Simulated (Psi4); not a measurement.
# GeNH3 (SMILES [NH2][GeH]) at MP2/def2-SVP (density fitting, density fitting for correlation, sweep point 4)

Aim: the vertical electron affinity of GeNH3 at MP2/def2-SVP (density fitting, density fitting for correlation, sweep point 4), from 2 runs. 

Program for the calculation: Psi4 1.11.

4 further runs of the same task are left out: 4 set aside as unsound or not needed.

### 1 Starting point

GeNH3 has 5 atoms, charge 0, and is taken as a singlet. As SMILES, `[NH2][GeH]`. The coordinates come from a PBE0-D4/def2-TZVP relaxation. This is one conformer, not always the lowest.

Bond lengths: N1–Ge2 1.816 Å, N1–H3 1.008 Å, N1–H4 1.007 Å, Ge2–H5 1.602 Å. Angles: N1–Ge2–H5 92.6°, Ge2–N1–H3 121.9°, Ge2–N1–H4 125.6°, H3–N1–H4 112.5°.

### 2 The energy at MP2/def2-SVP (density fitting, density fitting for correlation, sweep point 4)

calc.inp

```
memory 1.6 GB

molecule {
  N     -0.15892597    -1.13799307     0.18405932
  Ge     1.86856119     1.61269227     0.49095085
  H      0.34128454    -2.83836864     0.87928957
  H     -1.86138023    -1.17181917    -0.66612846
  H     -0.09505322     3.39621579    -0.96621697
  units bohr
  symmetry c1
}

set basis def2-SVP
set puream true
set scf_type df
set num_frozen_docc 10
set d_convergence 1e-05
set e_convergence 1e-05

E = energy("mp2")
```

On the command line:

```sh
$ psi4 -i calc.inp -o calc.out -n 1
```

calc.out:

```text
[...]
  Running in c1 symmetry.
[...]
  Nuclear repulsion =   98.834761047303033
[...]
  Multiplicity = 1
[...]
  Nalpha       = 21
  Nbeta        = 21
[...]
    Number of basis functions: 61
[...]
   @DF-RHF iter   1: -2130.15560563409872   -3.50412e+00   3.39956e-02 DIIS/ADIIS
[...]
   @DF-RHF iter   8: -2131.24434330560644   -1.96406e-06   3.05756e-06 DIIS
[...]
    Orbital Energies [Eh]
    ---------------------
    Doubly Occupied:
       1A   -405.186056     2A    -52.113155     3A    -46.214449
       4A    -46.212799     5A    -46.212165     6A    -15.551664
       7A     -7.170376     8A     -5.149753     9A     -5.145036
      10A     -5.141390    11A     -1.624652    12A     -1.621928
      13A     -1.617360    14A     -1.616936    15A     -1.610812
      16A     -1.110811    17A     -0.681098    18A     -0.658546
      19A     -0.481216    20A     -0.413835    21A     -0.327305
[...]
  @DF-RHF Final Energy: -2131.24434330560644
   => Energetics <=
    Nuclear Repulsion Energy =             98.8347610473030329
    One-Electron Energy =               -3168.4357799898539270
    Two-Electron Energy =                 938.3566756369446011
    Total Energy =                      -2131.2443433056064350
[...]
 Multipole Moments:
 ------------------------------------------------------------------------------------
     Multipole            Electronic (a.u.)      Nuclear  (a.u.)        Total (a.u.)
 ------------------------------------------------------------------------------------
 L = 1.  Multiply by 2.5417464519 to convert [e a0] to [Debye]
 Dipole X            :          4.5953749           -4.9414476           -0.3460726
 Dipole Y            :          3.9038992           -4.3815885           -0.4776892
 Dipole Z            :          1.3035301           -1.3536059           -0.0500757
 Magnitude           :                                                    0.5919973
[...]
```

Run time: 1.8 s. Hardware: 1 thread of Intel Xeon Platinum 8488C (Sapphire Rapids), shared host; peak memory 0.21 GiB.

### 3 The doublet anion, same level

job.dat

```
memory 1600 MB

molecule system {
  -1 2
  N     -0.15892597    -1.13799307     0.18405932
  Ge     1.86856119     1.61269227     0.49095085
  H      0.34128454    -2.83836864     0.87928957
  H     -1.86138023    -1.17181917    -0.66612846
  H     -0.09505322     3.39621579    -0.96621697
  units au
  symmetry c1
}

set reference uhf
set puream true
set scf_type df
set num_frozen_docc 10
set d_convergence 1e-05
set e_convergence 1e-05
set maxiter 150

e, wfn = energy('mp2/def2-SVP', return_wfn=True)
```

On the command line:

```sh
$ psi4 -n 1 job.dat job.out
```

job.out:

```text
[...]
  Running in c1 symmetry.
[...]
  Nuclear repulsion =   98.834761047303033
[...]
  Multiplicity = 2
[...]
  Nalpha       = 22
  Nbeta        = 21
[...]
    Number of basis functions: 61
[...]
   @DF-UHF iter   1: -2129.90280000354323   -3.25131e+00   3.50779e-02 DIIS/ADIIS
[...]
   @DF-UHF iter   9: -2131.20822812613414   -1.11613e-06   4.56313e-06 DIIS
[...]
   @S^2 Observed:                7.657065722E-01
[...]
    Orbital Energies [Eh]
    ---------------------
    Alpha Occupied:
       1A   -404.909055     2A    -51.835461     3A    -45.937761
       4A    -45.935948     5A    -45.935256     6A    -15.309278
       7A     -6.893123     8A     -4.872952     9A     -4.869837
      10A     -4.866254    11A     -1.346450    12A     -1.342824
      13A     -1.342369    14A     -1.338574    15A     -1.337621
      16A     -0.886467    17A     -0.450432    18A     -0.433445
      19A     -0.248501    20A     -0.220004    21A     -0.096925
      22A      0.013481
    Alpha Virtual:
      23A      0.337370    24A      0.407103    25A      0.432423
[...]
  @DF-UHF Final Energy: -2131.20822812613414
   => Energetics <=
    Nuclear Repulsion Energy =             98.8347610473030329
    One-Electron Energy =               -3179.4432113751217912
    Two-Electron Energy =                 949.4002222016849828
    Total Energy =                      -2131.2082281261336902
  UHF NO Occupations:
  HONO-2 :   20  A 1.9993856
  HONO-1 :   21  A 1.9930985
[...]
 Multipole Moments:
 ------------------------------------------------------------------------------------
     Multipole            Electronic (a.u.)      Nuclear  (a.u.)        Total (a.u.)
 ------------------------------------------------------------------------------------
 L = 1.  Multiply by 2.5417464519 to convert [e a0] to [Debye]
 Dipole X            :          4.5244062           -4.9414476           -0.4170413
 Dipole Y            :          3.6369031           -4.3815885           -0.7446853
 Dipole Z            :          1.3372238           -1.3536059           -0.0163820
 Magnitude           :                                                    0.8536674
[...]
```

Wall time 1.8 s (1 thread of Intel Xeon Platinum 8488C (Sapphire Rapids), shared host); peak memory 0.21 GiB.

### 4 Outcome

At MP2/def2-SVP (density fitting, density fitting for correlation, sweep point 4), 10 core orbitals frozen:

```
                                                                 quantity           value
                                              singlet GeNH3: total energy  -2131.63535 Eh
                       singlet GeNH3: HOMO energy (Hartree–Fock orbitals)        -8.91 eV
                       singlet GeNH3: LUMO energy (Hartree–Fock orbitals)         1.57 eV
                     singlet GeNH3: HOMO–LUMO gap (Hartree–Fock orbitals)        10.47 eV
              singlet GeNH3: correlation energy (10 core orbitals frozen)      -391.0 mEh
                                              doublet anion: total energy  -2131.60070 Eh
doublet anion: HOMO energy (Hartree–Fock orbitals) (highest over α and β)         0.37 eV
 doublet anion: LUMO energy (Hartree–Fock orbitals) (lowest over α and β)         9.09 eV
              doublet anion: correlation energy (10 core orbitals frozen)      -392.5 mEh
                         doublet anion: ⟨S²⟩ of the reference determinant           0.766
                        vertical electron affinity (to the doublet anion)       -0.943 eV
```

In words: The anion lies 0.94 eV (91.0 kJ/mol) above the neutral: the electron isn't bound at this level, and such a value depends on the basis. Without diffuse functions anions come out too high. The HOMO (doublet anion) lies at positive energy, 0.37 eV: the electron is unbound at this level or held by a compact basis; values depend on the basis.
